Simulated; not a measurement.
# Mg5Cd: one candidate structure, part 2 of 2

Aim: relax Mg5Cd from this start, Be5Au type (F-43m, No. 216), and see where it ends.

DFT PBE, scalar-relativistic, plane waves, PAW. Earlier steps stand in the parts before.

### 4 Relaxation repeated from the new cell

File input.yaml:

```yaml
crystal:
  lattice:
    - [0.0, 4.1350982351, 4.1350982351]
    - [4.1350982351, 0.0, 4.1350982351]
    - [4.1350982351, 4.1350982351, 0.0]
  atoms:
    - { symbol: Mg, position: [0.3749903725, 0.8750288824, 0.3749903725] }
    - { symbol: Mg, position: [0.3749903725, 0.3749903725, 0.8750288824] }
    - { symbol: Mg, position: [0.3749903725, 0.3749903725, 0.3749903725] }
    - { symbol: Mg, position: [0.8750288824, 0.3749903725, 0.3749903725] }
    - { symbol: Mg, position: [0.75, 0.75, 0.75] }
    - { symbol: Cd, position: [0.0, 0.0, 0.0] }
basis:
  ecutwfc: 420
kpoints:
  mp_grid: { grid: [8, 8, 8] }
hamiltonian:
  xc: pbe
scf:
  occupations: { method: gaussian, width: 0.1 }
output:
  forces: true
  stress: true
  eigenvalues: true
relax:
  adjacent_minimum: "off"
  f_tol: 0.01
  max_steps: 80
  cell: { stress_tol: 0.05 }
```

The run is started by

```sh
$ dft run input.yaml --threads 1 --pin off --max-ram 2560MiB --backend cpu --events-out ev --progress --plain --runs-dir out
```

Output (excerpt; [...] marks lines left out):

```text
Warning: RAYON_NUM_THREADS=1 ignored (pool sized by the plan → 1); use --threads N
[...]
Pseudopotentials: kind: paw
Pseudopotential: Mg, paw, valence charge 10, recommended cutoff 420 eV (normal), Mg.paw
Pseudopotential: Cd, paw, valence charge 20, recommended cutoff 420 eV (normal), Cd.paw
Functional definition: PBE
[...]
Crystal: 6 atoms, lattice volume = 141.412 Å³
Basis set: ecut = 420 eV, 2733 PW (Γ), exchange–correlation on 80×80×80 points (8 copies of the dense FFT grid, shifted against one another)
Bands: 42, of which v1, the nominal top of the filled ones, is band 35 counted from 1 (34 counted from 0)
Symmetry: 24 space group operations
Space group: F-43m (ITA 216), of the structure as read, at distance tolerance 5.2e-5 Å
k-points: 29 of 512 (time reversal used)
[...]
       -0.000000       0.000000      -0.004842
  P = ⅓ Tr σ = -0.0048 GPa (-0.048 kbar)
--- Band table (eV; the first three rows and the last of 29) ---
[...]
--- Relaxed structure (1 steps of the walk, 1 accepted, 1 SCFs on fresh bases) ---
  F+E_penalty+E_count = -17873.01299697 eV   max|allowed force component| = 3.853e-3 eV/Å   (the final SCF, on the basis selected at the relaxed cell)
  cell:  # Å, volume = 141.4124 Å³
    - [0.0, 4.1350982351, 4.1350982351]
    - [4.1350982351, 0.0, 4.1350982351]
    - [4.1350982351, 4.1350982351, 0.0]
  atoms:
    - { symbol: Mg, position: [0.374990372525, 0.8750288824250002, 0.3749903725249999] }
    - { symbol: Mg, position: [0.374990372525, 0.374990372525, 0.8750288824250002] }
    - { symbol: Mg, position: [0.374990372525, 0.374990372525, 0.374990372525] }
    - { symbol: Mg, position: [0.8750288824250002, 0.374990372525, 0.3749903725249999] }
    - { symbol: Mg, position: [0.7500000000000001, 0.7500000000000001, 0.7500000000000001] }
    - { symbol: Cd, position: [-2.3129646344203315e-17, -2.3129646344203315e-17, -2.3129646344203315e-17] }
```

Wall time 33 s (1 thread of Arm Neoverse V1, shared host); peak memory 0.41 GiB.

The steps of the relaxation:

| step | E - E(step 1) (eV/cell) | largest force component (eV/Å) | pressure (GPa) | volume (Å³) |
| --- | --- | --- | --- | --- |
| 1 | 0.0000 | 0.0038 | 0.00 | 141.41 |
| 2 | 0.0000 | 0.0039 | 0.00 | 141.41 |

Step 1 is the start. Step 2 repeats the geometry before it on a plane-wave basis chosen anew for that cell, so its energy need not be comparable with the rows above.

Lengths and angles in the start's conventional setting:

|  | before | after | change |
| --- | --- | --- | --- |
| a (Å) | 8.270 | 8.270 | 0.0 % |
| b (Å) | 8.270 | 8.270 | 0.0 % |
| c (Å) | 8.270 | 8.270 | 0.0 % |
| volume (Å³/atom) | 23.57 | 23.57 | 0.0 % |
| shortest distance (Å) | 2.924 | 2.924 | 0.0 % |
| space group (0.01 Å) | F-43m | F-43m | same |

Forces and stress were held to the start's 24 operations: a distortion of lower symmetry was not tested.

### 5 Changed: ecutrho_ratio 9

input.yaml, as its differences from that of step 4:

```diff
@@ -14,2 +14,3 @@
   ecutwfc: 420
+  ecutrho_ratio: 9
 kpoints:
@@ -22,8 +23,3 @@
   forces: true
+  eigenvalues: true
   stress: true
-  eigenvalues: true
-relax:
-  adjacent_minimum: "off"
-  f_tol: 0.01
-  max_steps: 80
-  cell: { stress_tol: 0.05 }
```

The run is started by

```sh
$ dft run input.yaml --threads 1 --pin off --max-ram 2560MiB --backend cpu --events-out ev --progress --plain --runs-dir out
```

Output (excerpt; [...] marks lines left out):

```text
Warning: RAYON_NUM_THREADS=1 ignored (pool sized by the plan → 1); use --threads N
[...]
Pseudopotentials: kind: paw
Pseudopotential: Mg, paw, valence charge 10, recommended cutoff 420 eV (normal), Mg.paw
Pseudopotential: Cd, paw, valence charge 20, recommended cutoff 420 eV (normal), Cd.paw
Functional definition: PBE
[...]
Crystal: 6 atoms, lattice volume = 141.412 Å³
Basis set: ecut = 420 eV, 2733 PW (Γ), exchange–correlation on 120×120×120 points (8 copies of the dense FFT grid, shifted against one another)
Bands: 42, of which v1, the nominal top of the filled ones, is band 35 counted from 1 (34 counted from 0)
Symmetry: 24 space group operations
Space group: F-43m (ITA 216), of the structure as read, at distance tolerance 5.2e-5 Å
k-points: 29 of 512 (time reversal used)
[...]
SCF iter   1: F=—  HF=-17873.014002 eV  |F-HF|=—  |Δ(HF+E_count)|=         —  Δρ=1.38e-3  dr2=5.58e-3  ethr=1.77e-3  ⟨swp⟩=8.9  Hψ=4976  notcnv=0  defer=1
[...]
SCF iter   6: F=-17873.013019 eV  HF=-17873.013019 eV  |F-HF|=1.73e-8  |Δ(HF+E_count)|=   2.14e-7  Δρ=3.34e-6  dr2=2.95e-8  ethr=1.43e-10  ⟨swp⟩=7.2  Hψ=5420  notcnv=0
[...]
SCF converged after 6 iterations
Free energy (F): -17873.013019 eV
[...]
E sigma→0 (E₀):  -17873.009126 eV
Entropy (-TS):   -0.007785 eV (-1.298 meV/atom)
Fermi energy:    6.648914 eV
[...]
--- Forces (eV/Å), atoms counted from 1 ---
  atom   1  Mg    -0.00384347     0.00384347    -0.00384347
  atom   2  Mg    -0.00384347    -0.00384347     0.00384347
  atom   3  Mg     0.00384347     0.00384347     0.00384347
  atom   4  Mg     0.00384347    -0.00384347    -0.00384347
  atom   5  Mg    -0.00000000    -0.00000000     0.00000000
  atom   6  Cd    -0.00000000     0.00000000     0.00000000
[...]
--- Stress (GPa, compression-positive) ---
       -0.004942      -0.000000      -0.000000
        0.000000      -0.004942       0.000000
        0.000000       0.000000      -0.004942
  P = ⅓ Tr σ = -0.0049 GPa (-0.049 kbar)
--- Band table (eV; the first three rows and the last of 29) ---
[...]
```

Wall time 15 s (1 thread of Arm Neoverse V1, shared host); peak memory 0.51 GiB.

```tsv
run	ending	energy change	pressure (GPa)	gap (eV)	force (eV/Å)	cycles	time
step 4	converged	0	0.0	0.00	0.01	-	33 s
variant	converged	0.0 meV/atom	0.0	0.00	0.01	6	15 s
```

Changing the numerical grids leaves the energy as it was (0.0 meV/atom).

### 6 Results

What follows sums up all 2 parts. Changes of volume or cell count from the first structure of part 1.

Formation energies count from the elements, computed with the same settings in runs not shown here.

| quantity | value |
| --- | --- |
| cell (conventional) | a = 8.270 Å, b = 8.270 Å, c = 8.270 Å, α = 90.00°, β = 90.00°, γ = 90.00° |
| space group | F-43m (No. 216) |
| volume | 23.57 Å³/atom |
| gap on the mesh | none (metal) |
| formation energy from the elements | +0.075 eV/atom |

**Reading.** The space group stayed F-43m, and from the first guess the volume went from 21.60 to 23.57 Å³/atom. The formation energy of +0.07 eV/atom is positive, so the elements lie lower than this structure; another structure of the compound can lie lower.
